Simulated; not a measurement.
# Zn3Se2S: a closer look at a trial structure, part 2 of 3

This session takes a relaxed cell of Zn3Se2S and sets out to compute bands, density of states and charges, tighten the relaxation and test it by its phonons.

DFT PBE, scalar-relativistic, plane waves, PAW. Earlier steps stand in the parts before.

### 3 Relaxing to 0.001 eV/Å, on the response runs' mesh and smearing

input.yaml

```yaml
crystal:
  lattice:
    - [3.9838385814, 0.0, 0.0]
    - [-1.9919192907, 3.4501054161, 0.0]
    - [0.0, 0.0, 19.5553813]
  atoms:
    - { symbol: Zn, position: [0.0, 0.0, 0.00012] }
    - { symbol: Zn, position: [0.0, 0.0, 0.50012] }
    - { symbol: Zn, position: [0.3333333333, 0.6666666667, 0.171586] }
    - { symbol: Zn, position: [0.6666666667, 0.3333333333, 0.671586] }
    - { symbol: Zn, position: [0.6666666667, 0.3333333333, 0.328619] }
    - { symbol: Zn, position: [0.3333333333, 0.6666666667, 0.828619] }
    - { symbol: Se, position: [0.0, 0.0, 0.126931] }
    - { symbol: Se, position: [0.0, 0.0, 0.626931] }
    - { symbol: Se, position: [0.6666666667, 0.3333333333, 0.455615] }
    - { symbol: Se, position: [0.3333333333, 0.6666666667, 0.955615] }
    - { symbol: S, position: [0.3333333333, 0.6666666667, 0.292128] }
    - { symbol: S, position: [0.6666666667, 0.3333333333, 0.792128] }
basis:
  ecutwfc: 420
kpoints:
  mp_grid: { grid: [12, 12, 2] }
hamiltonian:
  xc: pbe
scf:
  occupations: { method: fixed }
output:
  forces: true
  stress: true
  eigenvalues: true
relax:
  adjacent_minimum: "off"
  f_tol: 0.001
  max_steps: 60
  cell: { stress_tol: 0.01 }
```

The run is started by

```sh
> dft run input.yaml --threads 4 --pin off --max-ram 8192MiB --backend cpu --events-out ev --progress --plain --runs-dir out
```

Standard output:

```text
Warning: RAYON_NUM_THREADS=4 ignored (pool sized by the plan → 4); use --threads N
Engine: dft, aarch64-unknown-linux-gnu
Pseudopotentials: kind: paw
Pseudopotential: Zn, paw, valence charge 12, recommended cutoff 420 eV (normal), Zn.paw
Pseudopotential: Se, paw, valence charge 16, recommended cutoff 420 eV (normal), Se.paw
Pseudopotential: S, paw, valence charge 6, recommended cutoff 420 eV (normal), S.paw
Functional definition: PBE
  parameter kappa = 0.804
  parameter beta = 0.06672455060314922
  exchange = pbe_x(kappa = kappa, mu = beta*pi^2/3)
  correlation = pbe_c(beta = beta)
Crystal: 12 atoms, lattice volume = 268.782 Å³
Basis set: ecut = 420 eV, 5309 PW (Γ), exchange–correlation on 54×54×270 points (8 copies of the dense FFT grid, shifted against one another)
Bands: 89, of which v1, the nominal top of the filled ones, is band 74 counted from 1 (73 counted from 0)
Symmetry: 12 space group operations
Space group: P63mc (ITA 186), of the structure as read, at distance tolerance 6.5e-5 Å
k-points: 38 of 288
Non-local potential: Zn, projectors of the file, l = 0: 2, l = 1: 2, l = 2: 3, l = 3: 1
Non-local potential: Se, projectors of the file, l = 0: 2, l = 1: 2, l = 2: 3, l = 3: 1
Non-local potential: S, projectors of the file, l = 0: 2, l = 1: 2, l = 2: 2
PAW form: soft (Blöchl's): semilocal exchange-correlation on the pseudo side does not see the compensation charge
PAW one-centre angular grid: Zn, 590 points (default); XC on 64 Gauss nodes
PAW one-centre angular grid: Se, 590 points (default); XC on 64 Gauss nodes
PAW one-centre angular grid: S, 110 points (default); XC on 64 Gauss nodes
Initial density: superposition of atomic densities (neutral atoms: chi_scale 0, normalization atom), corrected by the library's trained network
Initial wavefunctions: pseudopotential atomic-orbital guess
Functional: x = pbe(κ = 0.804, μ = 0.2195149727645171), c = pbe(β = 0.06672455060314922)
SCF iter   1: F=—  HF=-43603.470934 eV  |F-HF|=—  |Δ(HF+E_count)|=         —  Δρ=8.22e-4  dr2=3.08e-3  ethr=1.77e-3  ⟨swp⟩=5.0  Hψ=11645  notcnv=0  defer=482
preconditioner: auto → Resta (q_TF=auto, 2.470 Å⁻¹)  ε∞=5.8  [insulator: Δε(μ)=1.253 eV  Ē_g=10.713 eV  n_scr=80 (ndim 8)  ℏωp=23.5 eV  f_vac=0.095  ε∞_Penn≈5.8]
SCF iter   2: F=—  HF=-43603.470157 eV  |F-HF|=—  |Δ(HF+E_count)|=   7.77e-4  Δρ=4.50e-4  dr2=8.89e-4  ethr=2.08e-6  ⟨swp⟩=2.0  Hψ=6803  notcnv=0  defer=493
SCF iter   3: F=—  HF=-43603.470305 eV  |F-HF|=—  |Δ(HF+E_count)|=   1.48e-4  Δρ=2.50e-4  dr2=1.07e-4  ethr=6.00e-7  ⟨swp⟩=2.0  Hψ=5959  notcnv=0  defer=493
SCF iter   4: F=—  HF=-43603.470220 eV  |F-HF|=—  |Δ(HF+E_count)|=   8.51e-5  Δρ=8.62e-5  dr2=2.87e-5  ethr=7.24e-8  ⟨swp⟩=2.0  Hψ=5882  notcnv=0  defer=326
SCF iter   5: F=—  HF=-43603.470271 eV  |F-HF|=—  |Δ(HF+E_count)|=   5.13e-5  Δρ=5.54e-5  dr2=1.12e-5  ethr=1.94e-8  ⟨swp⟩=2.0  Hψ=5882  notcnv=0  defer=313
SCF iter   6: F=—  HF=-43603.470272 eV  |F-HF|=—  |Δ(HF+E_count)|=   5.67e-7  Δρ=1.79e-5  dr2=1.64e-6  ethr=7.59e-9  ⟨swp⟩=2.0  Hψ=5882  notcnv=0  defer=313
SCF iter   7: F=—  HF=-43603.470273 eV  |F-HF|=—  |Δ(HF+E_count)|=   1.17e-6  Δρ=7.59e-6  dr2=1.79e-7  ethr=1.11e-9  ⟨swp⟩=2.0  Hψ=5882  notcnv=0  defer=313
SCF iter   8: F=-43603.470273 eV  HF=-43603.470273 eV  |F-HF|=4.24e-8  |Δ(HF+E_count)|=   1.85e-7  Δρ=4.18e-6  dr2=3.65e-8  ethr=6.76e-11  ⟨swp⟩=11.6  Hψ=17596  notcnv=0
SCF 1 converged in 8 iterations: F = -43603.470273 eV  dr2 = 3.65e-8
relax step   1: F+E_penalty+E_count = -43603.47027306 eV  Δ(F+E_penalty+E_count) = +0.000e0 eV  max|allowed force component| = 7.846e-3 eV/Å  Δτ_max = 0.0000 Å  P = -0.009 GPa  Ω = 268.782 Å³  (8 SCF iters, dr2 threshold 1.00e-7 eV, accepted)
Crystal: 12 atoms, lattice volume = 268.761 Å³
Initial density: handed on by an earlier stage of this run
Initial wavefunctions: those handed on with the density
iter 1 solved again at ethr=3.61e-9 eV; its pass at ethr=3.10e-3 eV (dr2=5.34e-6 eV) is discarded
SCF iter   1: F=—  HF=-43603.470332 eV  |F-HF|=—  |Δ(HF+E_count)|=         —  Δρ=5.81e-5  dr2=6.18e-6  ethr=3.61e-9  ⟨swp⟩=3.3  Hψ=14213  notcnv=0  defer=313
preconditioner: auto → Resta (q_TF=auto, 2.470 Å⁻¹)  ε∞=5.8  [insulator: Δε(μ)=1.255 eV  Ē_g=10.695 eV  n_scr=80 (ndim 8)  ℏωp=23.5 eV  f_vac=0.093  ε∞_Penn≈5.8]
SCF iter   2: F=—  HF=-43603.470307 eV  |F-HF|=—  |Δ(HF+E_count)|=   2.55e-5  Δρ=2.96e-5  dr2=1.66e-6  ethr=3.61e-9  ⟨swp⟩=2.8  Hψ=4668  notcnv=0  defer=313
SCF iter   3: F=—  HF=-43603.470306 eV  |F-HF|=—  |Δ(HF+E_count)|=   3.63e-7  Δρ=8.20e-6  dr2=1.76e-7  ethr=1.12e-9  ⟨swp⟩=2.0  Hψ=4907  notcnv=0  defer=313
SCF iter   4: F=—  HF=-43603.470306 eV  |F-HF|=—  |Δ(HF+E_count)|=   4.84e-8  Δρ=4.12e-6  dr2=6.03e-8  ethr=1.19e-10  ⟨swp⟩=2.0  Hψ=4893  notcnv=0  defer=313
SCF iter   5: F=—  HF=-43603.470306 eV  |F-HF|=—  |Δ(HF+E_count)|=   1.01e-8  Δρ=1.54e-6  dr2=1.12e-8  ethr=4.07e-11  ⟨swp⟩=2.0  Hψ=4858  notcnv=0  defer=313
SCF iter   6: F=-43603.470306 eV  HF=-43603.470306 eV  |F-HF|=1.60e-10  |Δ(HF+E_count)|=  4.37e-10  Δρ=5.19e-7  dr2=1.34e-9  ethr=2.60e-12  ⟨swp⟩=8.8  Hψ=16555  notcnv=0
SCF 2 converged in 6 iterations: F = -43603.470306 eV  dr2 = 1.34e-9
relax step   2: F+E_penalty+E_count = -43603.47030611 eV  Δ(F+E_penalty+E_count) = -3.305e-5 eV  max|allowed force component| = 3.253e-3 eV/Å  Δτ_max = 0.0008 Å  P = -0.004 GPa  Ω = 268.761 Å³  energy of the carried Pulay correction = +7.226e-6 eV  (6 SCF iters, dr2 threshold 3.85e-9 eV, accepted)
Crystal: 12 atoms, lattice volume = 268.746 Å³
iter 1 solved again at ethr=5.72e-10 eV; its pass at ethr=3.10e-3 eV (dr2=8.46e-7 eV) is discarded
SCF iter   1: F=—  HF=-43603.470337 eV  |F-HF|=—  |Δ(HF+E_count)|=         —  Δρ=1.97e-5  dr2=8.62e-7  ethr=5.72e-10  ⟨swp⟩=2.0  Hψ=12312  notcnv=0  defer=179
preconditioner: auto → Resta (q_TF=auto, 2.470 Å⁻¹)  ε∞=5.8  [insulator: Δε(μ)=1.255 eV  Ē_g=10.696 eV  n_scr=80 (ndim 8)  ℏωp=23.5 eV  f_vac=0.093  ε∞_Penn≈5.8]
SCF iter   2: F=—  HF=-43603.470313 eV  |F-HF|=—  |Δ(HF+E_count)|=   2.42e-5  Δρ=9.38e-6  dr2=1.98e-7  ethr=5.72e-10  ⟨swp⟩=2.3  Hψ=4599  notcnv=0  defer=179
SCF iter   3: F=—  HF=-43603.470313 eV  |F-HF|=—  |Δ(HF+E_count)|=   5.32e-8  Δρ=1.50e-6  dr2=1.70e-8  ethr=1.34e-10  ⟨swp⟩=2.0  Hψ=4825  notcnv=0  defer=179
SCF iter   4: F=—  HF=-43603.470313 eV  |F-HF|=—  |Δ(HF+E_count)|=  3.35e-10  Δρ=1.73e-6  dr2=7.34e-9  ethr=1.15e-11  ⟨swp⟩=2.0  Hψ=5501  notcnv=0  defer=179
SCF iter   5: F=—  HF=-43603.470313 eV  |F-HF|=—  |Δ(HF+E_count)|=   2.99e-9  Δρ=4.55e-7  dr2=7.98e-10  ethr=4.96e-12  ⟨swp⟩=2.0  Hψ=4893  notcnv=0  defer=179
SCF iter   6: F=-43603.470313 eV  HF=-43603.470313 eV  |F-HF|=5.09e-11  |Δ(HF+E_count)|=  6.55e-11  Δρ=1.80e-7  dr2=1.38e-10  ethr=1.00e-12  ⟨swp⟩=7.7  Hψ=15877  notcnv=0
SCF 3 converged in 6 iterations: F = -43603.470313 eV  dr2 = 1.38e-10
relax step   3: F+E_penalty+E_count = -43603.47031311 eV  Δ(F+E_penalty+E_count) = -7.002e-6 eV  max|allowed force component| = 6.300e-4 eV/Å  Δτ_max = 0.0003 Å  P = -0.000 GPa  Ω = 268.746 Å³  energy of the carried Pulay correction = +1.222e-5 eV  (6 SCF iters, dr2 threshold 6.62e-10 eV, accepted)
Initial wavefunctions: pseudopotential atomic-orbital guess (no wavefunctions were taken with the density)
iter 1 solved again at ethr=1.66e-8 eV; its pass at ethr=3.10e-3 eV (dr2=2.45e-5 eV) is discarded
SCF iter   1: F=—  HF=-43603.470092 eV  |F-HF|=—  |Δ(HF+E_count)|=         —  Δρ=4.91e-5  dr2=1.34e-7  ethr=1.66e-8  ⟨swp⟩=3.0  Hψ=21258  notcnv=0  defer=493
preconditioner: auto → Resta (q_TF=auto, 2.470 Å⁻¹)  ε∞=5.8  [insulator: Δε(μ)=1.255 eV  Ē_g=10.710 eV  n_scr=80 (ndim 8)  ℏωp=23.5 eV  f_vac=0.093  ε∞_Penn≈5.8]
SCF iter   2: F=—  HF=-43603.470266 eV  |F-HF|=—  |Δ(HF+E_count)|=   1.75e-4  Δρ=2.48e-5  dr2=3.44e-8  ethr=9.08e-11  ⟨swp⟩=2.0  Hψ=5728  notcnv=0  defer=412
SCF iter   3: F=—  HF=-43603.470314 eV  |F-HF|=—  |Δ(HF+E_count)|=   4.79e-5  Δρ=1.33e-6  dr2=2.11e-9  ethr=2.32e-11  ⟨swp⟩=2.0  Hψ=4992  notcnv=0  defer=412
SCF iter   4: F=—  HF=-43603.470314 eV  |F-HF|=—  |Δ(HF+E_count)|=   2.15e-8  Δρ=1.33e-7  dr2=3.91e-11  ethr=1.43e-12  ⟨swp⟩=2.0  Hψ=5881  notcnv=0  defer=412
SCF iter   5: F=—  HF=-43603.470314 eV  |F-HF|=—  |Δ(HF+E_count)|=  4.95e-10  Δρ=6.95e-8  dr2=1.43e-11  ethr=1.00e-12  ⟨swp⟩=13.7  Hψ=21178  notcnv=0
SCF iter   6: F=-43603.470314 eV  HF=-43603.470314 eV  |F-HF|=7.28e-12  |Δ(HF+E_count)|=  2.18e-11  Δρ=2.80e-8  dr2=4.43e-12  ethr=1.00e-12  ⟨swp⟩=4.1  Hψ=14991  notcnv=0
SCF 4 converged in 6 iterations: F = -43603.470314 eV  dr2 = 4.43e-12
relax step   4: F+E_penalty+E_count = -43603.47031413 eV  Δ(F+E_penalty+E_count) = -1.023e-6 eV  max|allowed force component| = 6.313e-4 eV/Å  Δτ_max = 0.0000 Å  P = -0.000 GPa  Ω = 268.746 Å³  stress off target by 1.42e-3 GPa  SCF on the basis re-selected at this cell (its energy is not comparable with the rows above)  (6 SCF iters)
basis re-selected at this cell: Δ(F+E_penalty+E_count) = -1.023e-6 eV, ΔP = -0.000 GPa vs the last step (what re-selecting the basis moved, of the pressure what is left beyond the Pulay correction that the steps carried, after the strain that the cell walked since its last selection, with what the two solves' SCF thresholds leave and, on support functions, any second-order correction that the steps lacked; it is no measure of the basis error at this ecutwfc). This SCF's stress stands 1.42e-3 GPa from its target on what of the cell is left free (relax.cell.stress_tol is 1.00e-2 GPa) and its largest allowed force component is 6.31e-4 eV/Å (relax.f_tol is 1.00e-3 eV/Å): within both
SCF converged after 6 iterations
Free energy (F): -43603.470314 eV
Harris-Foulkes:  -43603.470314 eV  (|F-HF|=7.28e-12)
Internal energy: -43603.470314 eV  (E = F + TS)
E sigma→0 (E₀):  -43603.470314 eV
Fermi energy:    6.220803 eV
--- Per-component energies (eV) ---
  E_band       = -1564.218717
  E_kinetic    = 1472.698432
  E_local      = -22763.047003  (includes V_loc(G=0)·N_el)
  E_nonlocal   = 1360.570405
  E_hartree    = 10381.713356
  E_xc         = -1432.223939
  E_vxc        = -876.801800  (∫ρ·V_xc dr)
  E_paw        = -19816.569081  (= ΣΔE_a)
  E_vpaw       = -1521.061242  (= ΣTr[D̂ρ^β])
  E_aug_tail   = -0.004377  (compensation charges beyond the density's cutoff)
  E_ewald      = -12806.608108
  E_smearing   = -0.000000  (= −TS)
  E_closure    = -0.000000  (closes the sum)
  Σ components = -43603.470314   (vs F -43603.470314, Δ=0.00e0)
--- Forces (eV/Å), atoms counted from 1 ---
  atom   1  Zn    -0.00000000     0.00000000    -0.00007329
  atom   2  Zn    -0.00000000    -0.00000000    -0.00007329
  atom   3  Zn     0.00000000    -0.00000000     0.00063129
  atom   4  Zn     0.00000000     0.00000000     0.00063129
  atom   5  Zn    -0.00000000    -0.00000000     0.00007651
  atom   6  Zn    -0.00000000     0.00000000     0.00007651
  atom   7  Se     0.00000000     0.00000000    -0.00033208
  atom   8  Se     0.00000000    -0.00000000    -0.00033208
  atom   9  Se     0.00000000     0.00000000     0.00006873
  atom  10  Se     0.00000000    -0.00000000     0.00006873
  atom  11  S     -0.00000000     0.00000000    -0.00037144
  atom  12  S      0.00000000    -0.00000000    -0.00037144
  max |Σ_I F_I| component: 5.51e-7 eV/Å
--- Stress (GPa, compression-positive) ---
        0.000490      -0.000000       0.000000
        0.000000       0.000490      -0.000000
        0.000000      -0.000000      -0.001421
  P = ⅓ Tr σ = -0.0001 GPa (-0.001 kbar)
--- Band table (eV; the first three rows and the last of 38) ---
  k-point 0: bands = ["-40.5563", "-40.5563", "-40.5526", "-40.5526", "-40.5526", "-40.5526", "-40.5463", "-40.5463", "-40.5463", "-40.5463", "-40.5430", "-40.5430", "-40.5389", "-40.5389", "-40.5389", "-40.5389", "-40.5316", "-40.5316", "-40.5316", "-40.5316", "-6.9425", "-6.7820", "-6.7563", "-6.3980", "-6.3643", "-6.1606", "-0.3568", "-0.3568", "-0.3555", "-0.3555", "-0.3198", "-0.3083", "-0.2302", "-0.1955", "-0.1955", "-0.1950", "-0.1950", "-0.1632", "-0.1632", "-0.1595", "-0.1595", "-0.1145", "-0.1019", "0.0185", "0.0185", "0.0198", "0.0198", "0.1229", "0.1229", "0.1258", "0.1258", "0.1479", "0.1479", "0.1514", "0.1514", "0.2532", "1.0156", "2.1046", "2.2433", "4.1721", "4.3411", "5.0401", "5.0401", "5.0735", "5.0735", "5.6971", "5.6971", "5.8329", "5.8329", "6.0299", "6.1095", "6.1095", "6.2208", "6.2208", "7.4758", "8.4701", "8.8777", "8.9069", "8.9507", "9.0489", "11.8864", "12.0615", "12.0615", "12.1363", "12.2646", "12.2822", "12.2822", "12.4505", "12.4505"]
  k-point 1: bands = ["-40.5563", "-40.5563", "-40.5526", "-40.5526", "-40.5526", "-40.5526", "-40.5463", "-40.5463", "-40.5463", "-40.5463", "-40.5430", "-40.5430", "-40.5389", "-40.5389", "-40.5389", "-40.5389", "-40.5316", "-40.5316", "-40.5316", "-40.5316", "-6.8975", "-6.8975", "-6.5830", "-6.5830", "-6.2214", "-6.2214", "-0.3562", "-0.3562", "-0.3562", "-0.3562", "-0.3138", "-0.3138", "-0.2051", "-0.2051", "-0.1952", "-0.1952", "-0.1952", "-0.1952", "-0.1613", "-0.1613", "-0.1613", "-0.1613", "0.0191", "0.0191", "0.0191", "0.0191", "0.0846", "0.0846", "0.1243", "0.1243", "0.1243", "0.1243", "0.1497", "0.1497", "0.1497", "0.1497", "1.3905", "1.3905", "3.1579", "3.1579", "5.0560", "5.0560", "5.0560", "5.0560", "5.3590", "5.3590", "5.7574", "5.7574", "5.7574", "5.7574", "6.1735", "6.1735", "6.1735", "6.1735", "8.0174", "8.0174", "8.8336", "8.8336", "9.0761", "9.0761", "12.0044", "12.0044", "12.1482", "12.1482", "12.1482", "12.1482", "12.4942", "12.4942", "12.4942"]
  k-point 2: bands = ["-40.5563", "-40.5563", "-40.5526", "-40.5526", "-40.5526", "-40.5526", "-40.5463", "-40.5463", "-40.5463", "-40.5463", "-40.5430", "-40.5430", "-40.5389", "-40.5389", "-40.5389", "-40.5389", "-40.5316", "-40.5316", "-40.5316", "-40.5316", "-6.9022", "-6.7456", "-6.7185", "-6.3683", "-6.3371", "-6.1381", "-0.3557", "-0.3553", "-0.3473", "-0.3458", "-0.3147", "-0.3014", "-0.2231", "-0.1952", "-0.1934", "-0.1877", "-0.1872", "-0.1607", "-0.1566", "-0.1537", "-0.1505", "-0.1094", "-0.1002", "0.0158", "0.0182", "0.0200", "0.0229", "0.1202", "0.1233", "0.1246", "0.1258", "0.1407", "0.1487", "0.1506", "0.1520", "0.2644", "1.0740", "2.1271", "2.2592", "4.0920", "4.1883", "4.7561", "4.7776", "4.9469", "4.9873", "5.3101", "5.5220", "5.5962", "5.6446", "5.7500", "5.8153", "5.9777", "6.0332", "6.1560", "7.9843", "8.7634", "9.2360", "9.2431", "9.3190", "9.4473", "11.5789", "11.7388", "11.9625", "12.1737", "12.2228", "12.2416", "12.4085", "12.4271", "12.5737"]
  k-point 37: bands = ["-40.5561", "-40.5561", "-40.5527", "-40.5527", "-40.5526", "-40.5526", "-40.5461", "-40.5461", "-40.5461", "-40.5461", "-40.5428", "-40.5428", "-40.5390", "-40.5390", "-40.5389", "-40.5389", "-40.5314", "-40.5314", "-40.5314", "-40.5314", "-6.0090", "-6.0090", "-5.9429", "-5.9429", "-5.9271", "-5.9271", "-0.2413", "-0.2413", "-0.2046", "-0.2046", "-0.1756", "-0.1756", "-0.1400", "-0.1400", "-0.0682", "-0.0682", "-0.0621", "-0.0621", "-0.0117", "-0.0117", "0.0355", "0.0355", "0.0591", "0.0591", "0.1125", "0.1125", "0.1177", "0.1177", "0.1218", "0.1218", "0.3051", "0.3051", "0.3276", "0.3276", "0.3701", "0.3701", "1.4052", "1.4052", "1.6199", "1.6199", "1.6830", "1.6830", "3.0029", "3.0029", "3.0294", "3.0294", "3.6023", "3.6023", "4.2429", "4.2429", "4.5317", "4.5317", "4.6175", "4.6175", "10.3230", "10.3230", "10.3655", "10.3655", "10.5905", "10.5905", "11.5677", "11.5677", "12.3870", "12.3870", "12.4241", "12.4241", "13.5759", "13.5759", "13.6761"]
--- Relaxed structure (3 steps of the walk, 3 accepted, 1 SCFs on fresh bases) ---
  F+E_penalty+E_count = -43603.47031413 eV   max|allowed force component| = 6.313e-4 eV/Å   (the final SCF, on the basis selected at the relaxed cell)
  cell:  # Å, volume = 268.7463 Å³
    - [3.9828917586900223, 0.0, 0.0]
    - [-1.9914458793450112, 3.4492854435492397, -2.5740248205344e-35]
    - [0.0, -1.4589709811922373e-34, 19.562070249597713]
  atoms:
    - { symbol: Zn, position: [2.6727078502969437e-33, 6.059826291085049e-33, 0.00011181351152961615] }
    - { symbol: Zn, position: [-2.545393942601406e-33, -5.92337165607597e-33, 0.5001118135115297] }
    - { symbol: Zn, position: [0.3333333333333332, 0.6666666666666664, 0.17163747914318717] }
    - { symbol: Zn, position: [0.6666666666666665, 0.3333333333333332, 0.6716374791431872] }
    - { symbol: Zn, position: [0.6666666666666665, 0.3333333333333332, 0.32863487126804547] }
    - { symbol: Zn, position: [0.3333333333333332, 0.6666666666666664, 0.8286348712680455] }
    - { symbol: Se, position: [6.446012382227006e-33, 1.2832938174263015e-32, 0.1269234926050327] }
    - { symbol: Se, position: [-6.653632578644665e-33, -1.336635174748033e-32, 0.6269234926050328] }
    - { symbol: Se, position: [0.6666666666666665, 0.3333333333333332, 0.4556016273879233] }
    - { symbol: Se, position: [0.3333333333333332, 0.6666666666666664, 0.9556016273879235] }
    - { symbol: S, position: [0.3333333333333332, 0.6666666666666664, 0.2920897160842816] }
    - { symbol: S, position: [0.6666666666666665, 0.3333333333333332, 0.7920897160842817] }
```

Wall time 97 s (4 threads of Arm Neoverse V2, shared host); peak memory 1.2 GiB.

Step by step:

```csv
step,energy from step 1 (eV/cell),largest force component (eV/Å),pressure (GPa),volume (Å³)
1,0.0000,0.0078,-0.01,268.78
2,0.0000,0.0033,0.00,268.76
3,0.0000,0.0006,0.00,268.75
4,0.0000,0.0006,0.00,268.75
```

Step 1 is the start. Step 4 repeats the geometry before it on a plane-wave basis chosen anew for that cell, so its energy need not be comparable with the rows above.

|  | before | after | change |
| --- | --- | --- | --- |
| a (Å) | 3.984 | 3.983 | 0.0 % |
| b (Å) | 3.984 | 3.983 | 0.0 % |
| c (Å) | 19.555 | 19.562 | 0.0 % |
| volume (Å³/atom) | 22.40 | 22.40 | 0.0 % |
| shortest distance (Å) | 2.357 | 2.356 | 0.0 % |
| space group (0.01 Å) | P6_3mc | P6_3mc | same |

Forces and stress were held to the start's 12 operations: a distortion of lower symmetry was not tested.

(Continued in part 3 of 3.)
